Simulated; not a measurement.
# C3H9BO3 (trimethyl borate): MP2/6-31G(d) (spherical functions)

Aim: the vertical ionisation energy of C3H9BO3 (trimethyl borate) at MP2/6-31G* (spherical functions), from 2 runs. 

Program for the calculation: unnamed code.

54 further runs of the same task are left out: 54 set aside as unsound or not needed. Runs told in other sessions of the task aren't counted.

## (1) The molecule

C3H9BO3: 16 atoms, total charge 0, spin state singlet. As SMILES, `COB(OC)OC`. The coordinates come from a PBE0-D4/def2-TZVP relaxation.

Bond lengths: C1–O2 1.412 Å, O2–B3 1.363 Å, B3–O4 1.363 Å, O4–C5 1.412 Å, B3–O6 1.363 Å, O6–C7 1.412 Å, C1–H8 1.093 Å, C1–H9 1.093 Å, C1–H10 1.090 Å, C5–H11 1.093 Å, C5–H12 1.090 Å, C5–H13 1.093 Å, C7–H14 1.090 Å, C7–H15 1.093 Å, C7–H16 1.093 Å. Some angles: C1–O2–B3 120.2°, O2–B3–O4 120.0°, O2–B3–O6 120.0°, O4–B3–O6 120.0°, B3–O4–C5 120.2°, B3–O6–C7 120.2°, O2–C1–H8 111.3°, O2–C1–H9 111.3°, O2–C1–H10 107.6°, O4–C5–H11 111.3°.

## (2) The energy at MP2/6-31G(d) (spherical functions)

The input, input.yaml:

```yaml
crystal:
  periodic: [false, false, false]
  atoms:
    - symbol: C
      position_ang: [1.447870, -1.887560, -0.352660]
    - symbol: O
      position_ang: [0.682100, -1.066760, 0.503320]
    - symbol: B
      position_ang: [-0.000010, -0.000060, 0.000010]
    - symbol: O
      position_ang: [0.055870, 0.276970, -1.332890]
    - symbol: C
      position_ang: [-0.649010, 1.381340, -1.858490]
    - symbol: O
      position_ang: [-0.737990, 0.789670, 0.829590]
    - symbol: C
      position_ang: [-0.798850, 0.506220, 2.211120]
    - symbol: H
      position_ang: [0.822960, -2.352490, -1.119780]
    - symbol: H
      position_ang: [2.235300, -1.315710, -0.850730]
    - symbol: H
      position_ang: [1.903440, -2.666920, 0.258790]
    - symbol: H
      position_ang: [-1.723480, 1.287510, -1.680110]
    - symbol: H
      position_ang: [-0.465400, 1.408420, -2.932900]
    - symbol: H
      position_ang: [-0.306990, 2.318880, -1.412170]
    - symbol: H
      position_ang: [-1.437640, 1.258810, 2.674120]
    - symbol: H
      position_ang: [0.193290, 0.546900, 2.668450]
    - symbol: H
      position_ang: [-1.221450, -0.485240, 2.394340]
basis:
  gaussian:
    orbitals: 6-31G_st_-spherical.json
correlation:
  method: mp2
  frozen_orbitals: {B: 1, C: 1, H: 0, O: 1}
accuracy: high
```

The basis set 6-31G* is read from a file made from the Basis Set Exchange's data (not shown).

Launch:

```console
$ dft run input.yaml --threads 1 --pin off --max-ram 3480MiB --events-out events.jsonl --progress --plain --runs-dir runs
```

Log:

```text
Warning: RAYON_NUM_THREADS=1 ignored (pool sized by the plan → 1); use --threads N
Functional definition: HF
  name "HF"
  exchange = exact_x
  correlation = 0
2911 factors; integrals over basis functions are off by at most 7.8e-9 eV
mean field evaluation 1: about -10016.7375 eV, gradient 4.1e1 eV
mean field evaluation 2: about -10016.8754 eV, gradient 4.1e1 eV
mean field evaluation 4: about -10020.4904 eV, gradient 4.2e0 eV
mean field evaluation 8: about -10020.5357 eV, gradient 1.2e-1 eV
mean field -10020.53573153 eV, -368.2478959707 hartree, gradient 3.4e-8 eV, S^2 0.000000; 0 other end points of the search recorded, 0 dependent functions left out
7 core orbitals not correlated: weight in the atoms' cores, before any rotation towards them, 1.000 or more for the frozen orbitals, at most 0.000 for the correlated occupied ones
reference -10020.53573153 eV, -368.2478959707 hartree; 21, 21 occupied and 88, 88 virtual orbitals, 2911 factors
second order -26.62418811 eV of doubles, -0.00000000 eV of singles
Total energy: -10047.15991964 eV, -369.2263168373 hartree
```

Run time: 8.7 s. Hardware: 1 thread of Arm Neoverse V1, shared host; peak memory 0.44 GiB.

## (3) The doublet cation at the same level

The input, molecule.yaml:

```yaml
crystal:
  periodic: [false, false, false]
  atoms:
    - {symbol: C, position_ang: [1.447870, -1.887560, -0.352660]}
    - {symbol: O, position_ang: [0.682100, -1.066760, 0.503320]}
    - {symbol: B, position_ang: [-0.000010, -0.000060, 0.000010]}
    - {symbol: O, position_ang: [0.055870, 0.276970, -1.332890]}
    - {symbol: C, position_ang: [-0.649010, 1.381340, -1.858490]}
    - {symbol: O, position_ang: [-0.737990, 0.789670, 0.829590]}
    - {symbol: C, position_ang: [-0.798850, 0.506220, 2.211120]}
    - {symbol: H, position_ang: [0.822960, -2.352490, -1.119780]}
    - {symbol: H, position_ang: [2.235300, -1.315710, -0.850730]}
    - {symbol: H, position_ang: [1.903440, -2.666920, 0.258790]}
    - {symbol: H, position_ang: [-1.723480, 1.287510, -1.680110]}
    - {symbol: H, position_ang: [-0.465400, 1.408420, -2.932900]}
    - {symbol: H, position_ang: [-0.306990, 2.318880, -1.412170]}
    - {symbol: H, position_ang: [-1.437640, 1.258810, 2.674120]}
    - {symbol: H, position_ang: [0.193290, 0.546900, 2.668450]}
    - {symbol: H, position_ang: [-1.221450, -0.485240, 2.394340]}
basis:
  gaussian:
    orbitals: 6-31G_st_-spherical.json
correlation:
  method: mp2
  frozen_orbitals: {B: 1, C: 1, H: 0, O: 1}
magnetization:
  spin_polarized: true
  initial_magnetization: 1
accuracy: high
total_charge: 1
```

The basis set 6-31G* is read from a file made from the Basis Set Exchange's data (not shown).

Launch:

```console
$ dft run molecule.yaml --threads 1 --pin off --max-ram 3480MiB --events-out events.jsonl --progress --plain --runs-dir runs
```

Log (excerpt; [...] marks lines left out):

```text
Warning: RAYON_NUM_THREADS=1 ignored (pool sized by the plan → 1); use --threads N
[... 2 set-up lines as earlier in the session ...]
[...]
2909 factors; integrals over basis functions are off by at most 7.8e-9 eV
[...]
mean field -10010.78335718 eV, -367.8895028237 hartree, gradient 2.3e-8 eV, S^2 0.763473; 11 other end points of the search recorded, 0 dependent functions left out
7 core orbitals not correlated: weight in the atoms' cores, before any rotation towards them, 1.000 or more for the frozen orbitals, at most 0.000 for the correlated occupied ones
reference -10010.78335718 eV, -367.8895028237 hartree; 21, 20 occupied and 88, 89 virtual orbitals, 2909 factors
second order -25.63754335 eV of doubles, -0.00000000 eV of singles
Total energy: -10036.42090053 eV, -368.8316651641 hartree
```

Run time: 36 s. Hardware: 1 thread of Arm Neoverse V1, shared host; peak memory 0.67 GiB.

## (4) Summary of results

Level: MP2/6-31G* (spherical functions), 7 core orbitals frozen.

```
                                                    quantity          value
                               singlet C3H9BO3: total energy  -369.22632 Eh
singlet C3H9BO3: correlation energy (7 core orbitals frozen)     -978.4 mEh
                                doublet cation: total energy  -368.83167 Eh
 doublet cation: correlation energy (7 core orbitals frozen)     -942.2 mEh
           doublet cation: ⟨S²⟩ of the reference determinant          0.763
          vertical ionisation energy (to the doublet cation)      10.739 eV
```

What this shows: The vertical ionisation energy comes to 10.74 eV (248 kcal/mol).
